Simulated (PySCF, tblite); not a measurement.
# CH₈B₂GeO: geometry, infrared bands, NMR shifts, spin-spin couplings, electronic excitations and core binding energies, part 2 of 2

tblite 0.8.0 and PySCF 2.14.0. Atoms count from 0. The steps go on from the part before.

**7. Ultraviolet spectrum: CAM-B3LYP/def2-SVPD**

The job: settings as JSON, then the geometry in Å.

```
{"job": {"kind": "uv", "xc": "CAM-B3LYP", "basis": "def2-SVPD", "ip": true}, "charge": 0, "multiplicity": 1}
B     -1.788365    -0.067083     1.047611
C     -1.241416    -0.018192    -0.395453
B     -0.115113     1.109090    -0.353160
O      1.170359     0.873629    -0.032867
Ge     2.093323    -0.589658     0.466229
H     -1.318928    -0.836468     1.860074
H     -2.640375     0.706190     1.424575
H     -1.998579     0.335248    -1.112647
H     -0.790845    -0.972214    -0.711860
H     -0.401924     2.262902    -0.603833
H      3.189564    -0.758546    -0.593333
H      1.158798    -1.808059     0.524917
H      2.673425    -0.249361     1.843916
```

Level: TDDFT CAM-B3LYP/def2-SVPD, vertical, gas phase, core orbitals frozen in the response.

The log of the run:

```text
coarse grid: 47912 points
cycle   1  E = -2244.4145876844  dE = -3.378e-01  |g| = 8.168e-01  |ddm| = 4.528e+00
cycle   2  E = -2244.2978280655  dE =  1.168e-01  |g| = 1.165e+00  |ddm| = 1.968e+00
cycle   3  E = -2244.5330648014  dE = -2.352e-01  |g| = 1.246e-01  |ddm| = 1.142e+00
cycle   4  E = -2244.5358090519  dE = -2.744e-03  |g| = 4.301e-02  |ddm| = 1.762e-01
cycle   5  E = -2244.5361044419  dE = -2.954e-04  |g| = 4.704e-03  |ddm| = 5.237e-02
cycle   6  E = -2244.5361106207  dE = -6.179e-06  |g| = 1.295e-03  |ddm| = 1.131e-02
final grid: 100848 points
cycle   7  E = -2244.5360786073  dE = -3.579e-07  |g| = 1.034e-03  |ddm| = 5.278e-03
cycle   8  E = -2244.5360786715  dE = -6.417e-08  |g| = 9.653e-04  |ddm| = 2.512e-03
cycle   9  E = -2244.5360788466  dE = -1.751e-07  |g| = 1.260e-04  |ddm| = 1.098e-03
cycle  10  E = -2244.5360788501  dE = -3.511e-09  |g| = 4.000e-05  |ddm| = 1.753e-04
cycle  11  E = -2244.5360788507  dE = -5.411e-10  |g| = 1.553e-05  |ddm| = 8.903e-05
converged SCF energy = -2244.5360788507

Static polarisability (au): isotropic 74.116, principal 64.905 72.168 85.275

Singlet excitations
state   eV       nm        f      main configurations
  1   5.3435    232.0   0.02083   H->L 0.87
  2   5.7252    216.6   0.00040   H-1->L 0.94
  3   6.3175    196.3   0.00191   H-2->L 0.48, H-3->L 0.21, H-4->L 0.16
  4   6.9878    177.4   0.02263   H->L+1 0.37, H->L+2 0.26, H->L+3 0.16
  5   7.4850    165.6   0.05923   H->L+3 0.42, H->L+1 0.13
  6   7.6436    162.2   0.02925   H->L+2 0.60, H->L+1 0.31
  7   7.7285    160.4   0.01450   H-2->L+1 0.23, H-3->L 0.19, H-2->L 0.17
  8   7.9021    156.9   0.00466   H-5->L 0.46, H-4->L 0.20, H-3->L 0.13
  9   8.0441    154.1   0.06232   H-2->L+1 0.36, H-3->L 0.17, H-2->L 0.14
 10   8.2524    150.2   0.00240   H-4->L 0.28, H-5->L 0.23, H-3->L 0.12

Triplet excitations (Tamm-Dancoff, eV): 4.7450 5.1129 5.8190 6.5985
Vertical ionisation energy (delta-SCF) = 10.1901 eV
Vertical electron affinity (delta-SCF) = -0.2427 eV
```

Wall time 2.2 min (1 thread of Arm Neoverse V1, shared host); peak memory 1 GiB.

Frontier orbitals and where they lie:

| orbital | eV | atoms |
| --- | --- | --- |
| HOMO−3 | -11.19 | Ge4 24 %, H12 17 %, C1 12 % |
| HOMO−2 | -10.65 | O3 30 %, Ge4 16 %, H10 12 % |
| HOMO−1 | -10.40 | B0 35 %, H6 19 %, H5 17 % |
| HOMO | -9.39 | O3 29 %, C1 20 %, B2 20 % |
| LUMO | -0.46 | B0 40 %, C1 16 %, B2 14 % |
| LUMO+1 | 0.65 | Ge4 45 %, H11 13 %, H12 12 % |
| LUMO+2 | 0.84 | Ge4 38 %, B2 15 %, H10 9 % |

With each of the 10 states as a Gaussian band of 0.4 eV half-width at 1/e, the curve within the window shown has maxima at 232 nm (ε 850), 161 nm (ε 4,900) L/(mol cm). Beyond the last state computed it falls off for lack of states. The curve at chosen wavelengths:

(nm, ε (L/mol/cm)): (145, 588), (150, 2280), (154, 3804), (159, 4834), (164, 4742), (168, 3835), (173, 2426), (177, 1610), (182, 937), (187, 483), (191, 267), (196, 141), (201, 98), (205, 99), (210, 158), (215, 302), (219, 468), (224, 684), (229, 826), (233, 847), (238, 758), (242, 626), (247, 440), (252, 276), (256, 177), (261, 94)

Further results of this job:

| property | computed |
| --- | --- |
| dipole moment (D) | 2.09 |
| polarisability (Å³) | 10.98 |
| HOMO–LUMO gap (eV) | 8.94 |
| −ε(HOMO) (eV) | 9.39 |

**8. Nuclear shieldings: CAM-B3LYP/pcSseg-2**

Settings changed since step 7:

```diff
@@ -1,2 +1,2 @@
-{"job": {"kind": "uv", "xc": "CAM-B3LYP", "basis": "def2-SVPD", "ip": true}, "charge": 0, "multiplicity": 1}
+{"job": {"kind": "nmr", "xc": "CAM-B3LYP", "basis": "pcSseg-2", "pop": false}, "charge": 0, "multiplicity": 1}
 B     -1.788365    -0.067083     1.047611
```

Level: GIAO CAM-B3LYP/pcSseg-2 NMR shielding, non-relativistic, gas phase.

The log of the run:

```text
coarse grid: 47912 points
cycle   1  E = -2244.8711813953  dE = -3.980e-01  |g| = 1.296e+00  |ddm| = 2.289e+00
cycle   2  E = -2244.7057106462  dE =  1.655e-01  |g| = 1.667e+00  |ddm| = 9.875e-01
cycle   3  E = -2245.0250562561  dE = -3.193e-01  |g| = 2.018e-01  |ddm| = 6.494e-01
cycle   4  E = -2245.0313637938  dE = -6.308e-03  |g| = 9.397e-02  |ddm| = 1.109e-01
cycle   5  E = -2245.0323997238  dE = -1.036e-03  |g| = 9.885e-03  |ddm| = 3.450e-02
cycle   6  E = -2245.0324134538  dE = -1.373e-05  |g| = 3.942e-03  |ddm| = 8.234e-03
cycle   7  E = -2245.0324174155  dE = -3.962e-06  |g| = 6.932e-04  |ddm| = 2.892e-03
final grid: 100848 points
cycle   8  E = -2245.0324217680  dE = -9.635e-08  |g| = 7.181e-04  |ddm| = 1.764e-03
cycle   9  E = -2245.0324217488  dE =  1.915e-08  |g| = 8.984e-04  |ddm| = 6.811e-04
cycle  10  E = -2245.0324218531  dE = -1.042e-07  |g| = 9.311e-05  |ddm| = 3.275e-04
cycle  11  E = -2245.0324218548  dE = -1.732e-09  |g| = 2.441e-05  |ddm| = 5.710e-05
cycle  12  E = -2245.0324218549  dE = -1.633e-10  |g| = 9.322e-06  |ddm| = 2.319e-05
converged SCF energy = -2245.0324218549

GIAO shielding tensors (ppm)
atom      isotropic    diamagn.    paramagn.     s11        s22        s33       span
  0 B        8.525     190.265    -181.740    -74.877    -29.597    130.048    204.925
  1 C      131.213     247.131    -115.918     50.775    146.381    196.481    145.706
  2 B       46.217     190.895    -144.678      3.677     44.243     90.732     87.055
  3 O      130.443     387.114    -256.671    -81.388    113.547    359.172    440.561
  4 Ge    1414.900    2754.950   -1340.050   1304.568   1341.068   1599.064    294.496
  5 H       23.825      30.295      -6.470     16.139     26.126     29.211     13.071
  6 H       23.789      29.055      -5.266     17.363     26.850     27.154      9.791
  7 H       28.126      29.745      -1.619     25.791     28.055     30.533      4.741
  8 H       28.462      33.072      -4.609     25.281     28.605     31.501      6.219
  9 H       25.746      29.487      -3.741     23.465     26.086     27.687      4.223
 10 H       26.123      28.162      -2.039     20.084     21.794     36.491     16.407
 11 H       25.483      29.588      -4.106     19.205     22.536     34.708     15.504
 12 H       26.215      28.307      -2.093     20.302     21.722     36.620     16.318
```

Run time: 68 s. Hardware: 1 thread of Arm Neoverse V1, shared host; peak memory 1.5 GiB.

This run: δ C1 51.3, B0 89.4, B2 51.7, O3 199.3, H5 7.53, H9 5.59 ppm (means over like atoms).

**9. Core-electron binding energies: SCAN, X2C**

Settings changed since step 8:

```diff
@@ -1,2 +1,2 @@
-{"job": {"kind": "nmr", "xc": "CAM-B3LYP", "basis": "pcSseg-2", "pop": false}, "charge": 0, "multiplicity": 1}
+{"job": {"kind": "xps"}, "charge": 0, "multiplicity": 1}
 B     -1.788365    -0.067083     1.047611
```

Level: delta-SCF UKS SCAN, pcX-2 on the ionised atom, pcseg-1 elsewhere, spin-free X2C.

The log of the run:

```text
ground state, core basis on atom 0 (B), 154 functions
  cycle   1  E = -2261.68183438  |g| = 7.43e-01
  cycle   2  E = -2261.26169129  |g| = 1.58e+00
  cycle   3  E = -2261.78520429  |g| = 2.65e-01
  cycle   4  E = -2261.80205121  |g| = 5.69e-02
  cycle   5  E = -2261.80290055  |g| = 1.55e-02
  cycle   6  E = -2261.80297214  |g| = 5.25e-03
  cycle   7  E = -2261.80298298  |g| = 1.16e-03
  cycle   8  E = -2261.80298191  |g| = 3.93e-04
  E(ground) = -2261.94264265 Eh
hole in B 1s of atom 0
  cycle   1  E = -2254.19244063  |g| = 1.15e+00
  cycle   2  E = -2252.41535235  |g| = 1.94e+00
  cycle   3  E = -2254.35821841  |g| = 6.91e-01
  cycle   4  E = -2254.54611774  |g| = 3.94e-01
  cycle   5  E = -2254.58696514  |g| = 1.94e-01
  cycle   6  E = -2254.61030426  |g| = 5.61e-02
  cycle   7  E = -2254.61247844  |g| = 3.17e-02
  cycle   8  E = -2254.61328618  |g| = 2.58e-02
  cycle   9  E = -2254.61379796  |g| = 1.94e-02
  cycle  10  E = -2254.61411121  |g| = 1.13e-02
  cycle  11  E = -2254.61420502  |g| = 2.06e-03
  cycle  12  E = -2254.61420885  |g| = 7.75e-04
  cycle  13  E = -2254.61420860  |g| = 3.76e-04
  E(ion) = -2254.75367343 Eh   <S^2> = 1.0746   hole on atom = 1.000   binding energy = 195.622 eV
ground state, core basis on atom 1 (C), 154 functions
  cycle   1  E = -2261.81067073  |g| = 5.69e-02
  cycle   2  E = -2261.81063754  |g| = 1.81e-02
  cycle   3  E = -2261.81061473  |g| = 2.04e-02
  cycle   4  E = -2261.81072186  |g| = 5.32e-03
  cycle   5  E = -2261.81072632  |g| = 2.65e-04
  E(ground) = -2261.94894856 Eh
hole in C 1s of atom 1
  cycle   1  E = -2250.59589087  |g| = 1.51e+00
  cycle   2  E = -2249.97461281  |g| = 1.78e+00
  cycle   3  E = -2251.08782695  |g| = 4.34e-01
  cycle   4  E = -2251.08309996  |g| = 4.51e-01
  cycle   5  E = -2251.16319432  |g| = 5.33e-02
  cycle   6  E = -2251.16423871  |g| = 6.80e-03
  cycle   7  E = -2251.16425752  |g| = 4.23e-03
  cycle   8  E = -2251.16427233  |g| = 1.02e-03
  cycle   9  E = -2251.16427272  |g| = 4.62e-04
  E(ion) = -2251.30033086 Eh   <S^2> = 0.7650   hole on atom = 1.000   binding energy = 289.764 eV
ground state, core basis on atom 2 (B), 154 functions
  cycle   1  E = -2261.80665545  |g| = 5.13e-02
  cycle   2  E = -2261.80641862  |g| = 4.25e-02
  cycle   3  E = -2261.80669063  |g| = 2.73e-02
  cycle   4  E = -2261.80682441  |g| = 9.84e-03
  cycle   5  E = -2261.80684388  |g| = 8.82e-04
  cycle   6  E = -2261.80684902  |g| = 2.07e-04
  E(ground) = -2261.94635328 Eh
hole in B 1s of atom 2
  cycle   1  E = -2254.17451792  |g| = 1.17e+00
  cycle   2  E = -2252.14349643  |g| = 1.93e+00
  cycle   3  E = -2254.33922254  |g| = 6.13e-01
  cycle   4  E = -2254.49868368  |g| = 4.54e-01
  cycle   5  E = -2254.56936458  |g| = 2.02e-01
  cycle   6  E = -2254.58522989  |g| = 3.76e-02
  cycle   7  E = -2254.58598884  |g| = 8.58e-03
  cycle   8  E = -2254.58603625  |g| = 4.51e-03
  cycle   9  E = -2254.58605275  |g| = 2.13e-03
  cycle  10  E = -2254.58605792  |g| = 1.08e-03
  cycle  11  E = -2254.58605988  |g| = 4.05e-04
  E(ion) = -2254.72598246 Eh   <S^2> = 0.7858   hole on atom = 1.000   binding energy = 196.476 eV
ground state, core basis on atom 3 (O), 154 functions
  cycle   1  E = -2261.84217579  |g| = 1.17e-01
  cycle   2  E = -2261.83783234  |g| = 1.70e-01
  cycle   3  E = -2261.84268089  |g| = 5.12e-02
  cycle   4  E = -2261.84315330  |g| = 5.03e-03
  cycle   5  E = -2261.84315748  |g| = 8.82e-04
  cycle   6  E = -2261.84315757  |g| = 1.80e-04
  E(ground) = -2261.97875584 Eh
hole in O 1s of atom 3
  cycle   1  E = -2241.22884828  |g| = 2.23e+00
  cycle   2  E = -2240.67928663  |g| = 2.25e+00
  cycle   3  E = -2242.00549398  |g| = 4.25e-01
  cycle   4  E = -2242.04642973  |g| = 2.07e-01
  cycle   5  E = -2242.07168834  |g| = 5.08e-02
  cycle   6  E = -2242.07301703  |g| = 8.71e-03
  cycle   7  E = -2242.07304876  |g| = 2.50e-03
  cycle   8  E = -2242.07305660  |g| = 8.61e-04
  cycle   9  E = -2242.07305375  |g| = 2.17e-04
  E(ion) = -2242.20983570 Eh   <S^2> = 0.7629   hole on atom = 1.000   binding energy = 537.940 eV
```

Wall time 28 s (1 thread of Arm Neoverse V1, shared host); peak memory 0.53 GiB.

Binding energies by hole, beside the orbital energy of the ground state; the difference holds orbital relaxation and, for a density functional, its self-interaction error:

| hole | stands for | environment | ΔSCF (eV) | −ε (eV) | ⟨S²⟩ |
| --- | --- | --- | --- | --- | --- |
| B1s on B0 | B0 | boron bonded to C, 2 H | 195.62 (doubtful) | 180.2 | 1.075 |
| C1s on C1 | C1 | sp3 CH2 bonded to 2 B | 289.76 | 272.8 | 0.765 |
| B1s on B2 | B2 | boron bonded to C, O, H | 196.48 | 180.8 | 0.786 |
| O1s on O3 | O3 | oxygen bonded to B, Ge | 537.94 | 516.9 | 0.763 |

Doubtful: the ion did not converge, its hole moved, or its ⟨S²⟩ is well above 0.75.

**10. Run by run: NMR shifts**

Shifts (ppm) of some atoms, chosen among heavy atoms and hydrogens apart, means over like atoms, with basis size and wall time:

| run | C1 | H5 | H9 | B0 | B2 | O3 | Ge4 | functions | time |
| --- | --- | --- | --- | --- | --- | --- | --- | --- | --- |
| PBE0/pcSseg-1 | 51.4 | 7.66 | 5.71 | 84.0 | 49.0 | 208.7 | -95 | 149 | 15 s |
| CAM-B3LYP/pcSseg-2 | 51.3 | 7.53 | 5.59 | 89.4 | 51.7 | 199.3 | -102 | 319 | 68 s |

**11. Results**

The summary covers parts 1 to 2.

```
                                                              quantity                                             value
                             strongest single infrared mode (GFN2-xTB)                             1313 cm⁻¹, 521 km/mol
                                          zero-point energy (GFN2-xTB)                                     53.4 kcal/mol
                                                           point group                                                C1
                                  rotational constants (main isotopes)                              6.80, 1.56, 1.40 GHz
                                ¹³C shifts against TMS (PBE0/pcSseg-1)                                          51.4 ppm
¹H shifts against TMS (PBE0/pcSseg-1, means over atoms taken as alike)                        7.66, 5.71, 5.41, 3.10 ppm
                           ¹¹B shifts against BF3·OEt2 (PBE0/pcSseg-1)                                    84.0, 49.0 ppm
                                ¹⁷O shifts against H2O (PBE0/pcSseg-1)                                         208.7 ppm
                             ⁷³Ge shifts against GeMe4 (PBE0/pcSseg-1)                                           -95 ppm
                  largest coupling of the table (B3LYP/pcSseg-1+pcJ-1)                           ¹J(B,H) B2–H9, 163.0 Hz
                                  lowest singlet (CAM-B3LYP/def2-SVPD)                       5.34 eV (232 nm), f = 0.021
                              brightest single state of those computed                       state 9, 8.04 eV, f = 0.062
                                                        lowest triplet                                           4.75 eV
                                     vertical ionisation energy (ΔSCF)                                          10.19 eV
                                     vertical electron affinity (ΔSCF)  -0.24 eV (unbound: the value hangs on the basis)
                                      C1s binding energies, SCAN/pcX-2                                      C1 289.76 eV
          B1s binding energies, SCAN/pcX-2 (standing for 1 of 2 atoms)                                      B2 196.48 eV
                                      O1s binding energies, SCAN/pcX-2                                      O3 537.94 eV
                                              range of the shift of O3                                199.3 to 208.7 ppm
```

**Reading.** Relaxing lowered the energy by 0.871 eV in 110 steps; the close pair that moved most is B2–O3, from 1.455 to 1.326 Å (GFN2-xTB). All 33 modes are real, so the xTB geometry is a minimum. The strongest single mode, at 1313 cm⁻¹, moves mainly B2 and O3. Unscaled tight-binding wavenumbers are off by several per cent, some by more. Its intensities can rank the bands wrongly. The optimisation took 9 steps and gained 0.314 eV; among the close pairs (by a distance rule), O3–Ge4 changed most, from 1.726 to 1.801 Å (PBE0/def2-SVP). At PBE0/pcSseg-1: The widest tensor belongs to O3: span 451 ppm, with a paramagnetic part of -275 ppm. Of the pairs tabulated at B3LYP/pcSseg-1+pcJ-1, B2–H9 couples most strongly (163.0 Hz; Fermi contact 162.8 Hz). Couplings across rotatable bonds belong to this one conformer; where others are populated, the observed values are averages. The first singlet state (HOMO→LUMO 0.87) lies at 5.34 eV and is weak; of the 10 states computed, the strongest absorption comes from state 9 at 8.04 eV. The lowest triplet lies 0.60 eV below the lowest singlet (triplets in Tamm-Dancoff, singlets in full TDDFT). ΔSCF puts the ionisation energy at 10.19 eV, 0.80 eV above −ε(HOMO). Across the 2 runs the shift of O3 moves most, between 199.3 (CAM-B3LYP/pcSseg-2) and 208.7 ppm (PBE0/pcSseg-1). Part of that comes from the computed reference. Spin-orbit coupling is left out, which matters for shieldings and couplings at and beside the heavy atoms.
